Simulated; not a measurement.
Molecular dynamics of K$_{3}$Pb$_{2}$S$_{4}$O$_{16}$, charge -1

Input file:

```yaml
crystal:
  lattice:
    - [-2.792951, -1.612511, 14.008832]
    - [2.792951, -1.612511, 14.008832]
    - [0.0, 3.225022, 14.008832]
  atoms:
    - { symbol: K, position: [0.398, 0.398, 0.398] }
    - { symbol: K, position: [0.102, 0.102, 0.102] }
    - { symbol: Pb, position: [0.0, 0.0, 0.0] }
    - { symbol: S, position: [0.298, 0.298, 0.298] }
    - { symbol: S, position: [0.202, 0.202, 0.202] }
    - { symbol: O, position: [0.3325, 0.3325, 0.3325] }
    - { symbol: O, position: [0.1675, 0.1675, 0.1675] }
    - { symbol: O, position: [0.591, 0.126, 0.126] }
    - { symbol: O, position: [0.126, 0.126, 0.591] }
    - { symbol: O, position: [0.126, 0.591, 0.126] }
    - { symbol: O, position: [0.909, 0.374, 0.374] }
    - { symbol: O, position: [0.374, 0.909, 0.374] }
    - { symbol: O, position: [0.374, 0.374, 0.909] }
    - { symbol: K, position: [0.898, 0.898, 0.898] }
    - { symbol: Pb, position: [0.5, 0.5, 0.5] }
    - { symbol: S, position: [0.798, 0.798, 0.798] }
    - { symbol: S, position: [0.702, 0.702, 0.702] }
    - { symbol: O, position: [0.8325, 0.8325, 0.8325] }
    - { symbol: O, position: [0.6675, 0.6675, 0.6675] }
    - { symbol: O, position: [0.091, 0.626, 0.626] }
    - { symbol: O, position: [0.626, 0.626, 0.091] }
    - { symbol: O, position: [0.626, 0.091, 0.626] }
    - { symbol: O, position: [0.409, 0.874, 0.874] }
    - { symbol: O, position: [0.874, 0.409, 0.874] }
    - { symbol: O, position: [0.874, 0.874, 0.409] }
total_charge: -1
basis:
  ecutwfc: 420.0
kpoints:
  mp_grid: { grid: [2, 2, 2] }
hamiltonian:
  xc: pbe
  dispersion: d3bj
scf:
  occupations: { method: fermi_dirac, width: 0.05 }
  lower_state_search: "off"
md:
  timestep: 1
  n_steps: 70
  ensemble: nve
  temperature: 1000.0
  initial_velocities: maxwell_boltzmann
  seed: 545941
```

Run as:

```bash
$ dft run input.yaml --threads 2 --pin off --max-ram 5120MiB --backend cpu --events-out ev --progress --plain --runs-dir out
```

It starts from an unrelaxed structure (largest force component 10.65 eV/Å).

Output, in part (warnings, step lines):

```
WARN: dispersion: an atom stands within reach of a switch of its C6 between two reference coordination numbers of its element: through that C6 alone, e_disp changes by 0.025 eV or more while the distances to its neighbours run over a stretch of 0.05 Å that contains this geometry (sites counted from …
md step     0: t =     0.00 fs  T =  1000.0 K  F+E_penalty+E_count = -41104.89704244 eV  E_kin = 3.102240 eV  conserved = -41101.79480247 eV  (13 SCF iters)
md step     1: t =     1.00 fs  T =  1051.9 K  F+E_penalty+E_count = -41105.05796362 eV  E_kin = 3.263258 eV  conserved = -41101.79470597 eV  (10 SCF iters)
md step     2: t =     2.00 fs  T =  1180.0 K  F+E_penalty+E_count = -41105.45712932 eV  E_kin = 3.660612 eV  conserved = -41101.79651705 eV  (9 SCF iters)
md step     3: t =     3.00 fs  T =  1375.4 K  F+E_penalty+E_count = -41106.06731188 eV  E_kin = 4.266886 eV  conserved = -41101.80042625 eV  (9 SCF iters)
md step     4: t =     4.00 fs  T =  1619.3 K  F+E_penalty+E_count = -41106.82960131 eV  E_kin = 5.023355 eV  conserved = -41101.80624618 eV  (10 SCF iters)
md step     5: t =     5.00 fs  T =  1883.7 K  F+E_penalty+E_count = -41107.65701754 eV  E_kin = 5.843647 eV  conserved = -41101.81337048 eV  (6 SCF iters)
md step     6: t =     6.00 fs  T =  2135.2 K  F+E_penalty+E_count = -41108.44462412 eV  E_kin = 6.623830 eV  conserved = -41101.82079425 eV  (5 SCF iters)
md step     7: t =     7.00 fs  T =  2339.8 K  F+E_penalty+E_count = -41109.08568596 eV  E_kin = 7.258507 eV  conserved = -41101.82717856 eV  (5 SCF iters)
[... lines left out ...]
md step    67: t =    67.00 fs  T =  1647.0 K  F+E_penalty+E_count = -41106.92016041 eV  E_kin = 5.109493 eV  conserved = -41101.81066725 eV  (5 SCF iters)
md step    70: t =    70.00 fs  T =  1518.3 K  F+E_penalty+E_count = -41106.52224011 eV  E_kin = 4.710052 eV  conserved = -41101.81218793 eV  (10 SCF iters)
```

The steps, from the saved trajectory:

| time (fs) | T (K) | potential energy less start (eV) | conserved less start (meV/atom) |
| --- | --- | --- | --- |
| 0.0 | 1000 | 0.000 | 0.00 |
| 2.0 | 1180 | -0.560 | -0.07 |
| 4.0 | 1619 | -1.933 | -0.46 |
| 6.0 | 2135 | -3.548 | -1.04 |
| 8.0 | 2470 | -4.595 | -1.45 |
| 10.0 | 2462 | -4.571 | -1.36 |
| 12.0 | 2183 | -3.693 | -1.00 |
| 14.0 | 1825 | -2.578 | -0.68 |
| 16.0 | 1574 | -1.789 | -0.41 |
| 18.0 | 1555 | -1.733 | -0.42 |
| 20.0 | 1758 | -2.368 | -0.68 |
| 22.0 | 2036 | -3.239 | -1.03 |
| 24.0 | 2196 | -3.740 | -1.20 |
| 26.0 | 2128 | -3.525 | -1.04 |
| 28.0 | 1878 | -2.742 | -0.75 |
| 30.0 | 1562 | -1.756 | -0.56 |
| 32.0 | 1275 | -0.863 | -0.38 |
| 34.0 | 1101 | -0.320 | -0.22 |
| 36.0 | 1109 | -0.345 | -0.22 |
| 38.0 | 1295 | -0.926 | -0.39 |
| 40.0 | 1576 | -1.804 | -0.61 |
| 42.0 | 1848 | -2.651 | -0.79 |
| 44.0 | 2032 | -3.224 | -0.88 |
| 46.0 | 2104 | -3.448 | -0.89 |
| 48.0 | 2076 | -3.363 | -1.03 |
| 50.0 | 1920 | -2.884 | -1.18 |
| 52.0 | 1627 | -1.968 | -0.90 |
| 54.0 | 1354 | -1.110 | -0.44 |
| 56.0 | 1314 | -0.984 | -0.44 |
| 58.0 | 1510 | -1.602 | -0.84 |
| 60.0 | 1747 | -2.345 | -1.17 |
| 62.0 | 1843 | -2.643 | -1.11 |
| 64.0 | 1787 | -2.462 | -0.80 |
| 66.0 | 1689 | -2.152 | -0.62 |
| 68.0 | 1609 | -1.905 | -0.67 |
| 70.0 | 1518 | -1.625 | -0.70 |

All steps were run. The conserved energy stayed within 1.5 meV per atom of its start (net change -0.7 meV per atom), so the integration is sound. The system heated up, since it started high on the potential surface and ran downhill. A run of 0.07 ps of so small a system gives no equilibrium averages. Limits of this set-up: coarse k mesh, charged cell in a uniform background, uncorrected.

Mean squared displacements from the first frame to the last, about the centre of mass: K 0.14 Å², Pb 0.03 Å², S 0.08 Å², O 0.22 Å².

Last frame:

```xyz
25
Lattice="-2.7930 -1.6125 14.0088 2.7930 -1.6125 14.0088 0.0000 3.2250 14.0088" Properties=species:S:1:pos:R:3
K -0.097 0.038 16.520
K -0.134 0.061 4.084
Pb 0.113 -0.045 -0.163
S 0.239 -0.011 12.852
S -0.261 0.122 8.360
O 0.001 0.470 14.188
O -0.507 0.189 6.879
O -1.030 -1.035 12.551
O 0.195 1.276 11.975
O 1.469 -0.868 12.311
O -1.772 -0.815 22.785
O 1.235 -0.805 23.253
O -0.214 1.772 22.984
K 0.070 -0.160 38.261
Pb 0.079 0.077 20.997
S -0.088 -0.017 33.648
S -0.115 -0.144 29.514
O -0.358 0.391 35.141
O -0.131 -0.478 27.914
O 1.414 0.763 19.135
O -0.018 -1.883 18.704
O -1.480 0.860 19.399
O 0.999 0.862 29.871
O -1.398 0.599 30.066
O -0.044 -1.463 30.450
```

The run took 9.1 min on 2 threads of Arm Neoverse V2 (shared host), peak memory 1.1 GiB.
